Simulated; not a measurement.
# TeOs: a trial structure relaxed

Where does TeOs go from the start given, CoSn type (P6/mmm, No. 191)?

Computed with an electronic-structure code (DFT PBE, scalar-relativistic, plane waves, PAW, unless a step's input says otherwise).

### 1 The structure to begin with

It takes space group P6/mmm (No. 191, hexagonal). The conventional cell has a = 5.742 Å, b = 5.742 Å, c = 4.633 Å, α = 90.00°, β = 90.00°, γ = 120.00°. Around Te (site symmetry mmm) lie 6 Os at 2.85 to 2.87 Å and 4 Te at 2.87 Å. Os (site symmetry 6/mmm) has 6 Te at 2.87 Å as nearest neighbours. Os (site symmetry -6m2) has 6 Te at 2.85 Å as nearest neighbours.

Coordinates:

```
Te Os
1.0
     5.74221    0.00000    0.00000
    -2.87111    4.97290    0.00000
     0.00000    0.00000    4.63292
Te Os
3 3
Direct
  0.50000 0.00000 0.00000
  0.50000 0.50000 0.00000
  0.00000 0.50000 0.00000
  0.00000 0.00000 0.00000
  0.33333 0.66667 0.50000
  0.66667 0.33333 0.50000
```

### 2 A first look at the start

Input file input.yaml:

```yaml
crystal:
  lattice:
    - [5.7422128464, 0.0, 0.0]
    - [-2.8711064232, 4.972902199, 0.0]
    - [0.0, 0.0, 4.6329217284]
  atoms:
    - { symbol: Te, position: [0.5, 0.0, 0.0] }
    - { symbol: Te, position: [0.5, 0.5, 0.0] }
    - { symbol: Te, position: [0.0, 0.5, 0.0] }
    - { symbol: Os, position: [0.0, 0.0, 0.0] }
    - { symbol: Os, position: [0.3333333333, 0.6666666667, 0.5] }
    - { symbol: Os, position: [0.6666666667, 0.3333333333, 0.5] }
basis:
  ecutwfc: 420
kpoints:
  mp_grid: { grid: [6, 6, 4] }
hamiltonian:
  xc: pbe
scf:
  occupations: { method: gaussian, width: 0.1 }
  lower_state_search: "off"
output:
  forces: true
  stress: true
  eigenvalues: true
```

Run with:

```bash
$ dft run input.yaml --threads 1 --pin off --max-ram 2560MiB --backend cpu --events-out ev --progress --plain --runs-dir out
```

Output (excerpt; [...] marks lines left out):

```text
[...]
SCF converged after 9 iterations
Free energy (F): -55081.274527 eV
[...]
E sigma→0 (E₀):  -55081.252481 eV
Entropy (-TS):   -0.044092 eV (-7.349 meV/atom)
Fermi energy:    15.408865 eV
[...]
--- Forces (eV/Å), atoms counted from 1 ---
  atom   1  Te     0.00000000     0.00000000     0.00000000
  atom   2  Te    -0.00000000    -0.00000000     0.00000000
  atom   3  Te     0.00000000     0.00000000     0.00000000
  atom   4  Os     0.00000000     0.00000000     0.00000000
  atom   5  Os    -0.00000000    -0.00000000     0.00000000
  atom   6  Os    -0.00000000     0.00000000     0.00000000
[...]
--- Stress (GPa, compression-positive) ---
        8.325601       0.000000       0.000000
       -0.000000       8.325601       0.000000
        0.000000       0.000000      -8.325265
  P = ⅓ Tr σ = 2.7753 GPa (27.753 kbar)
--- Band table (eV; the first three rows and the last of 21) ---
[...]
```

Run time: 8.6 s. Hardware: 1 thread of Intel Xeon Platinum 8488C (Sapphire Rapids), shared host; peak memory 0.48 GiB.

Read-out: pressure 2.8 GPa, largest force 0.00 eV/Å, gap on this mesh none (metal). The gap decides the next run's mesh: 12×12×8 points.

### 3 Full relaxation

Edit input.yaml of step 2 so:

```diff
@@ -15,3 +15,3 @@
 kpoints:
-  mp_grid: { grid: [6, 6, 4] }
+  mp_grid: { grid: [12, 12, 8] }
 hamiltonian:
@@ -20,3 +20,2 @@
   occupations: { method: gaussian, width: 0.1 }
-  lower_state_search: "off"
 output:
@@ -25 +24,10 @@
   eigenvalues: true
+  write_density: true
+  write_potential: true
+  elf: true
+  volumetric_format: npy
+relax:
+  adjacent_minimum: "off"
+  f_tol: 0.01
+  max_steps: 80
+  cell: { stress_tol: 0.05 }
```

Run with:

```bash
$ dft run input.yaml --threads 1 --pin off --max-ram 2560MiB --backend cpu --events-out ev --progress --plain --runs-dir out
```

Output:

```text
Warning: RAYON_NUM_THREADS=1 ignored (pool sized by the plan → 1); use --threads N
Engine: dft, x86_64-unknown-linux-gnu
Pseudopotentials: kind: paw
Pseudopotential: Te, paw, valence charge 16, recommended cutoff 420 eV (normal), Te.paw
Pseudopotential: Os, paw, valence charge 16, recommended cutoff 420 eV (normal), Os.paw
Functional definition: PBE
  parameter kappa = 0.804
  parameter beta = 0.06672455060314922
  exchange = pbe_x(kappa = kappa, mu = beta*pi^2/3)
  correlation = pbe_c(beta = beta)
Crystal: 6 atoms, lattice volume = 132.295 Å³
Basis set: ecut = 420 eV, 2619 PW (Γ), exchange–correlation on 80×80×64 points (8 copies of the dense FFT grid, shifted against one another)
Bands: 58, of which v1, the nominal top of the filled ones, is band 48 counted from 1 (47 counted from 0)
Symmetry: 24 space group operations
Space group: P6/mmm (ITA 191), of the structure as read, at distance tolerance 5.1e-5 Å
k-points: 95 of 1152
Non-local potential: Te, projectors of the file, l = 0: 2, l = 1: 2, l = 2: 2, l = 3: 2
Non-local potential: Os, projectors of the file, l = 0: 3, l = 1: 2, l = 2: 2, l = 3: 1
PAW form: soft (Blöchl's): semilocal exchange-correlation on the pseudo side does not see the compensation charge
PAW one-centre angular grid: Te, 590 points (default); XC on 64 Gauss nodes
PAW one-centre angular grid: Os, 590 points (default); XC on 64 Gauss nodes
Initial density: superposition of atomic densities (neutral atoms: chi_scale 0, normalization atom), corrected by the library's trained network
Initial wavefunctions: pseudopotential atomic-orbital guess
Functional: x = pbe(κ = 0.804, μ = 0.2195149727645171), c = pbe(β = 0.06672455060314922)
SCF iter   1: F=—  HF=-55081.263513 eV  |F-HF|=—  |Δ(HF+E_count)|=         —  Δρ=1.17e-2  dr2=2.12e-1  ethr=1.77e-3  ⟨swp⟩=7.3  Hψ=21129  notcnv=0  defer=3
preconditioner: auto → LDOS  [metal: Δε(μ)=0.003 eV  Ē_g=6.635 eV  σ=0.100 eV  W_gap=0.02  n_scr=44 (ndim 8)  ℏωp=20.9 eV  f_vac=0.032  D(μ)=10.51/eV (n_scr^D=136)  β→1.0]
SCF iter   2: F=—  HF=-55081.250306 eV  |F-HF|=—  |Δ(HF+E_count)|=   1.32e-2  Δρ=1.02e-2  dr2=2.37e-1  ethr=2.21e-4  ⟨swp⟩=2.0  Hψ=10534  notcnv=0  defer=134
SCF iter   3: F=—  HF=-55081.227005 eV  |F-HF|=—  |Δ(HF+E_count)|=   2.33e-2  Δρ=2.57e-3  dr2=8.55e-3  ethr=2.21e-4  ⟨swp⟩=1.9  Hψ=5850  notcnv=0  defer=134
SCF iter   4: F=—  HF=-55081.226186 eV  |F-HF|=—  |Δ(HF+E_count)|=   8.19e-4  Δρ=9.28e-4  dr2=2.97e-3  ethr=8.91e-6  ⟨swp⟩=2.0  Hψ=8906  notcnv=0  defer=134
SCF iter   5: F=—  HF=-55081.226072 eV  |F-HF|=—  |Δ(HF+E_count)|=   1.14e-4  Δρ=3.98e-4  dr2=4.91e-4  ethr=3.10e-6  ⟨swp⟩=1.0  Hψ=5298  notcnv=0  defer=134
SCF iter   6: F=—  HF=-55081.226038 eV  |F-HF|=—  |Δ(HF+E_count)|=   3.36e-5  Δρ=9.30e-5  dr2=3.41e-5  ethr=5.12e-7  ⟨swp⟩=1.1  Hψ=5306  notcnv=0  defer=134
SCF iter   7: F=—  HF=-55081.225982 eV  |F-HF|=—  |Δ(HF+E_count)|=   5.61e-5  Δρ=1.96e-5  dr2=8.31e-7  ethr=3.55e-8  ⟨swp⟩=1.5  Hψ=5563  notcnv=0  defer=67
SCF iter   8: F=-55081.225982 eV  HF=-55081.225982 eV  |F-HF|=1.40e-8  |Δ(HF+E_count)|=   5.17e-8  Δρ=4.67e-6  dr2=3.55e-8  ethr=1.04e-10  ⟨swp⟩=12.3  Hψ=38622  notcnv=0
SCF 1 converged in 8 iterations: F = -55081.225982 eV  dr2 = 3.55e-8
relax step   1: F+E_penalty+E_count = -55081.22598198 eV  Δ(F+E_penalty+E_count) = +0.000e0 eV  max|allowed force component| = 7.401e-17 eV/Å  Δτ_max = 0.0000 Å  P = +2.813 GPa  Ω = 132.295 Å³  (8 SCF iters, dr2 threshold 1.00e-7 eV, accepted)
[... from here on, the SCF cycles and remarks between the steps are left out ...]
relax step   2: F+E_penalty+E_count = -55081.81920819 eV  Δ(F+E_penalty+E_count) = -5.932e-1 eV  max|allowed force component| = 3.701e-17 eV/Å  Δτ_max = 0.0000 Å  P = -1.794 GPa  Ω = 137.541 Å³  energy of the carried Pulay correction = -1.537e-3 eV  (8 SCF iters, dr2 threshold 6.00e-7 eV, accepted)
relax step   3: F+E_penalty+E_count = -55082.08343180 eV  Δ(F+E_penalty+E_count) = -2.642e-1 eV  max|allowed force component| = 1.110e-16 eV/Å  Δτ_max = 0.0000 Å  P = +1.744 GPa  Ω = 133.823 Å³  energy of the carried Pulay correction = -5.746e-4 eV  (7 SCF iters, dr2 threshold 6.00e-7 eV, accepted)
relax step   4: F+E_penalty+E_count = -55082.27053746 eV  Δ(F+E_penalty+E_count) = -1.871e-1 eV  max|allowed force component| = 3.701e-17 eV/Å  Δτ_max = 0.0000 Å  P = +2.765 GPa  Ω = 134.364 Å³  energy of the carried Pulay correction = -7.991e-4 eV  (7 SCF iters, dr2 threshold 6.00e-7 eV, accepted)
relax step   5: F+E_penalty+E_count = -55082.43095421 eV  Δ(F+E_penalty+E_count) = -1.604e-1 eV  max|allowed force component| = 3.469e-18 eV/Å  Δτ_max = 0.0000 Å  P = -0.802 GPa  Ω = 140.532 Å³  energy of the carried Pulay correction = -2.552e-3 eV  (7 SCF iters, dr2 threshold 6.00e-7 eV, accepted)
relax step   6: F+E_penalty+E_count = -55082.40042762 eV  Δ(F+E_penalty+E_count) = +3.053e-2 eV  max|allowed force component| = 7.324e-18 eV/Å  Δτ_max = 0.0000 Å  P = +0.444 GPa  Ω = 140.452 Å³  energy of the carried Pulay correction = -2.585e-3 eV  (7 SCF iters, dr2 threshold 6.00e-7 eV, rejected (line search))
relax step   7: F+E_penalty+E_count = -55082.44145071 eV  Δ(F+E_penalty+E_count) = -1.050e-2 eV  max|allowed force component| = 3.701e-17 eV/Å  Δτ_max = 0.0000 Å  P = -0.020 GPa  Ω = 140.025 Å³  energy of the carried Pulay correction = -2.433e-3 eV  (10 SCF iters, accepted)
relax step   8: F+E_penalty+E_count = -55082.44148468 eV  Δ(F+E_penalty+E_count) = -3.397e-5 eV  max|allowed force component| = 5.551e-17 eV/Å  Δτ_max = 0.0000 Å  P = -0.000 GPa  Ω = 140.035 Å³  energy of the carried Pulay correction = -2.437e-3 eV  (6 SCF iters, dr2 threshold 1.83e-8 eV, accepted)
relax step   9: F+E_penalty+E_count = -55082.49895412 eV  Δ(F+E_penalty+E_count) = -5.747e-2 eV  max|allowed force component| = 3.701e-17 eV/Å  Δτ_max = 0.0000 Å  P = +0.855 GPa  Ω = 140.035 Å³  stress off target by 1.25e0 GPa  SCF on the basis re-selected at this cell (its energy is not comparable with the rows above)  (8 SCF iters)
relax step  10: F+E_penalty+E_count = -55082.51279622 eV  Δ(F+E_penalty+E_count) = -1.384e-2 eV  max|allowed force component| = 9.252e-18 eV/Å  Δτ_max = 0.0000 Å  P = +0.263 GPa  Ω = 141.498 Å³  energy of the carried Pulay correction = -3.720e-4 eV  (6 SCF iters, dr2 threshold 6.00e-7 eV, accepted)
relax step  11: F+E_penalty+E_count = -55082.51493125 eV  Δ(F+E_penalty+E_count) = -2.135e-3 eV  max|allowed force component| = 5.551e-17 eV/Å  Δτ_max = 0.0000 Å  P = +0.029 GPa  Ω = 142.239 Å³  energy of the carried Pulay correction = -5.697e-4 eV  (6 SCF iters, dr2 threshold 4.39e-7 eV, accepted)
relax step  12: F+E_penalty+E_count = -55082.51542257 eV  Δ(F+E_penalty+E_count) = -4.913e-4 eV  max|allowed force component| = 6.476e-17 eV/Å  Δτ_max = 0.0000 Å  P = +0.021 GPa  Ω = 142.239 Å³  stress off target by 3.48e-2 GPa  SCF on the basis re-selected at this cell (its energy is not comparable with the rows above)  (6 SCF iters)
basis re-selected at this cell: Δ(F+E_penalty+E_count) = -4.913e-4 eV, ΔP = -0.008 GPa vs the last step (what re-selecting the basis moved, of the pressure what is left beyond the Pulay correction that the steps carried, after the strain that the cell walked since its last selection, with what the two solves' SCF thresholds leave and, on support functions, any second-order correction that the steps lacked; it is no measure of the basis error at this ecutwfc). This SCF's stress stands 3.48e-2 GPa from its target on what of the cell is left free (relax.cell.stress_tol is 5.00e-2 GPa) and its largest allowed force component is 6.48e-17 eV/Å (relax.f_tol is 1.00e-2 eV/Å): within both
SCF converged after 6 iterations
Free energy (F): -55082.515423 eV
Harris-Foulkes:  -55082.515423 eV  (|F-HF|=2.18e-11)
Internal energy: -55082.453792 eV  (E = F + TS)
E sigma→0 (E₀):  -55082.484607 eV
Entropy (-TS):   -0.061631 eV (-10.272 meV/atom)
Fermi energy:    13.775462 eV
--- Per-component energies (eV) ---
  E_band       = -1296.210804
  E_kinetic    = 2241.996602
  E_local      = -7878.257999  (includes V_loc(G=0)·N_el)
  E_nonlocal   = -934.211081
  E_hartree    = 4104.160171
  E_xc         = -1168.689711
  E_vxc        = -1158.790115  (∫ρ·V_xc dr)
  E_paw        = -41027.055429  (= ΣΔE_a)
  E_vpaw       = -1775.267975  (= ΣTr[D̂ρ^β])
  E_aug_tail   = -0.000762  (compensation charges beyond the density's cutoff)
  E_ewald      = -10420.395582
  E_smearing   = -0.061631  (= −TS)
  E_closure    = 0.000000  (closes the sum)
  Σ components = -55082.515423   (vs F -55082.515423, Δ=0.00e0)
--- Forces (eV/Å), atoms counted from 1 ---
  atom   1  Te     0.00000000     0.00000000     0.00000000
  atom   2  Te    -0.00000000    -0.00000000     0.00000000
  atom   3  Te     0.00000000     0.00000000     0.00000000
  atom   4  Os    -0.00000000     0.00000000     0.00000000
  atom   5  Os     0.00000000    -0.00000000     0.00000000
  atom   6  Os     0.00000000     0.00000000     0.00000000
  max |Σ_I F_I| component: 5.26e-30 eV/Å
--- Stress (GPa, compression-positive) ---
        0.034753       0.000000       0.000000
        0.000000       0.034753       0.000000
        0.000000       0.000000      -0.006177
  P = ⅓ Tr σ = 0.0211 GPa (0.211 kbar)
--- Band table (eV; the first three rows and the last of 95) ---
  k-point 0: bands = ["-71.4489", "-71.4487", "-71.3201", "-31.1655", "-31.1550", "-30.9307", "-30.9307", "-30.9181", "-30.9181", "-30.7967", "-30.7967", "-30.6124", "-24.0507", "-24.0444", "-24.0444", "-24.0271", "-24.0271", "-24.0061", "-24.0009", "-24.0009", "-23.9944", "-23.9926", "-23.9926", "-23.9918", "-23.9813", "-23.9693", "-23.9693", "-0.4851", "2.0491", "2.0491", "5.0586", "8.5319", "8.5319", "9.7121", "9.7121", "10.2213", "11.8100", "11.8100", "11.8752", "12.0225", "12.0225", "12.1063", "12.1212", "12.1212", "12.8657", "12.8726", "13.5983", "13.5983", "13.6785", "13.7930", "13.7930", "15.9860", "15.9860", "17.1946", "18.0720", "18.0720", "19.6494", "19.6494"]
[... 3 lines left out ...]
--- Relaxed structure (10 steps of the walk, 9 accepted, 2 SCFs on fresh bases) ---
  F+E_penalty+E_count = -55082.51542257 eV   max|allowed force component| = 6.476e-17 eV/Å   (the final SCF, on the basis selected at the relaxed cell)
  cell:  # Å, volume = 142.2389 Å³
    - [6.685450968758694, -1.0850510097345244e-34, 0.0]
    - [-3.342725484379347, 5.789770374700315, 0.0]
    - [0.0, 0.0, 3.674736858140088]
  atoms:
    - { symbol: Te, position: [0.5, -4.8141664991563417e-35, 0.0] }
    - { symbol: Te, position: [0.5, 0.5, 0.0] }
    - { symbol: Te, position: [0.0, 0.5, 0.0] }
    - { symbol: Os, position: [-8.41767962818172e-35, -1.578723874304343e-34, 0.0] }
    - { symbol: Os, position: [0.33333333333333326, 0.6666666666666666, 0.4999999999999999] }
    - { symbol: Os, position: [0.6666666666666667, 0.33333333333333326, 0.4999999999999999] }
```

Run time: 8.3 min. Hardware: 1 thread of Intel Xeon Platinum 8488C (Sapphire Rapids), shared host; peak memory 0.82 GiB.

Step by step:

| step | E - E(step 1) (eV/cell) | largest force component (eV/Å) | pressure (GPa) | volume (Å³) |
| --- | --- | --- | --- | --- |
| 1 | 0.0000 | 0.0000 | 2.81 | 132.30 |
| 2 | -0.5932 | 0.0000 | -1.79 | 137.54 |
| 3 | -0.8574 | 0.0000 | 1.74 | 133.82 |
| 4 | -1.0446 | 0.0000 | 2.77 | 134.36 |
| 5 | -1.2050 | 0.0000 | -0.80 | 140.53 |
| 6 | -1.1744 | 0.0000 | 0.44 | 140.45 |
| 7 | -1.2155 | 0.0000 | -0.02 | 140.02 |
| 8 | -1.2155 | 0.0000 | 0.00 | 140.04 |
| 9 | -1.2730 | 0.0000 | 0.85 | 140.04 |
| 10 | -1.2868 | 0.0000 | 0.26 | 141.50 |
| 11 | -1.2889 | 0.0000 | 0.03 | 142.24 |
| 12 | -1.2894 | 0.0000 | 0.02 | 142.24 |

Step 1 is the start. Steps 9, 12 each repeat the geometry before them on a plane-wave basis chosen anew, so the energy can jump there without any move. Step 6 was tried and not accepted.

|  | before | after | change |
| --- | --- | --- | --- |
| a (Å) | 5.742 | 6.685 | +16.4 % |
| b (Å) | 5.742 | 6.685 | +16.4 % |
| c (Å) | 4.633 | 3.675 | -20.7 % |
| volume (Å³/atom) | 22.05 | 23.71 | +7.5 % |
| shortest distance (Å) | 2.848 | 2.665 | -6.5 % |
| space group (0.01 Å) | P6/mmm | P6/mmm | same |

Forces and stress were held to the start's 24 operations: a distortion of lower symmetry was not tested.

Density in a lattice plane of the grid's cell (edges 6.69 and 6.69 Å, at 0.000 of the third edge), which holds Te and Os.

Ten even steps from '0' (0.12 e/Å³) to '9' (17.59 e/Å³):
```
421000000136630000000134
100000000012100000000122
000000000000000000000000
000000000000000000000000
000000000000000000000000
000000000000000000000000
000000000000000000000000
121000000000121000000000
663100000003663100000003
972000000027972000000027
630000000136630000000136
100000000012100000000012
000000000000000000000000
000000000000000000000000
000000000000000000000000
000000000000000000000000
000000000000000000000000
122100000000121000000000
443100000003663100000012
442000000027972000000024
```
Columns run along the first of these edges and rows up along the second, over one cell in 24 and 20 even steps from the bottom left corner. Atoms in the plane (fractional): Te at (0.50, 1.00), Te at (0.50, 0.50), Te at (1.00, 0.50), Os at (1.00, 1.00).

ELF in the same plane.

Ten even steps from ' ' (0.02) to '@' (0.67):
```
%%@@##==--==**####++..    ::++####++==--==%%@@%%
@@**==------++##**++--::==******==------==##@@@@
==------::::==**************++--::::----==++**++
====----::::--==++****++==--::::----====--------
++****++==--::----------::--==++****++==------==
######****==--::::::::--==****##%%##**--::::==**
##********++--::..::==********######++--::==**##
==----++****--::--++**++==::--++**##==::--**##**
    ..++**++--::++**++::    ..++****--::++**++::
    ::****==::==****::      ::****==::==****::  
  ::++**++::--****++..    ::++**++::--++**++..  
==**##**--::==##**++--::==++**++--::--****++----
####**==::--++######********==::..::--++********
##**==::::--**##%%##****==--::::::::--==****####
++==------==++****++==--::----------::--==++****
==--------====----::::--==++****++==--::::----==
==++**++==----::::--++**************==::::------
@@@@@@##==------==******==::--++**##++------==**
%%%%@@%%==--==++####++::    ..++####**==--==##@@
--##@@**====++####**::      ::**####++====**@@##
```
Columns run along the first of these edges and rows up along the second, over one cell in 24 and 20 even steps from the bottom left corner. Atoms in the plane (fractional): Te at (0.50, 1.00), Te at (0.50, 0.50), Te at (1.00, 0.50), Os at (1.00, 1.00).

Both are smooth fields of the valence electrons: close to the nuclei they are not physical.

The highest ELF values outside the cores: 0.57 on the Te–Os line, 1.2 Å from Te; 0.55 beside Te, off the lines to its neighbours, 1.3 Å from Te.

### 4 Variant: dispersion d4

Input file input.yaml:

```yaml
crystal:
  lattice:
    - [6.6854509688, 0.0, 0.0]
    - [-3.3427254844, 5.7897703747, 0.0]
    - [0.0, 0.0, 3.6747368581]
  atoms:
    - { symbol: Te, position: [0.5, 0.0, 0.0] }
    - { symbol: Te, position: [0.5, 0.5, 0.0] }
    - { symbol: Te, position: [0.0, 0.5, 0.0] }
    - { symbol: Os, position: [0.0, 0.0, 0.0] }
    - { symbol: Os, position: [0.3333333333, 0.6666666667, 0.5] }
    - { symbol: Os, position: [0.6666666667, 0.3333333333, 0.5] }
basis:
  ecutwfc: 420
kpoints:
  mp_grid: { grid: [12, 12, 8] }
hamiltonian:
  xc: pbe
  dispersion: d4
scf:
  occupations: { method: gaussian, width: 0.1 }
output:
  forces: true
  eigenvalues: true
  stress: true
```

Run with:

```bash
$ dft run input.yaml --threads 1 --pin off --max-ram 2560MiB --backend cpu --events-out ev --progress --plain --runs-dir out
```

Output (excerpt; [...] marks lines left out):

```text
Warning: RAYON_NUM_THREADS=1 ignored (pool sized by the plan → 1); use --threads N
[...]
[... 4 set-up lines as earlier in the session ...]
[...]
Crystal: 6 atoms, lattice volume = 142.239 Å³
[...]
  atom   3  Te    -0.00000000    -0.00000000     0.00000000
  atom   4  Os     0.00000000    -0.00000000     0.00000000
  atom   5  Os     0.00000000    -0.00000000     0.00000000
  atom   6  Os     0.00000000     0.00000000     0.00000000
[...]
--- Stress (GPa, compression-positive) ---
       -3.596839       0.000000      -0.000000
        0.000000      -3.596839       0.000000
       -0.000000       0.000000      -3.800818
  P = ⅓ Tr σ = -3.6648 GPa (-36.648 kbar)
--- Band table (eV; the first three rows and the last of 95) ---
[...]
```

Wall time 31 s (1 thread of Intel Xeon Platinum 8488C (Sapphire Rapids), shared host); peak memory 0.79 GiB.

```tsv
run	ending	energy change	pressure (GPa)	gap (eV)	force (eV/Å)	cycles	time
step 3	converged	0	0.0	0.00	0.00	-	8.3 min
variant	converged	-557.2 meV/atom (offset of the dispersion model)	-3.7	0.00	0.00	8	31 s
```

Changing the dispersion term moves the energy by -557.2 meV/atom, and the pressure goes from 0.0 to -3.7 GPa. The dispersion term adds attraction between atoms and pulls the pressure down.

(Continued in part 2 of 2.)
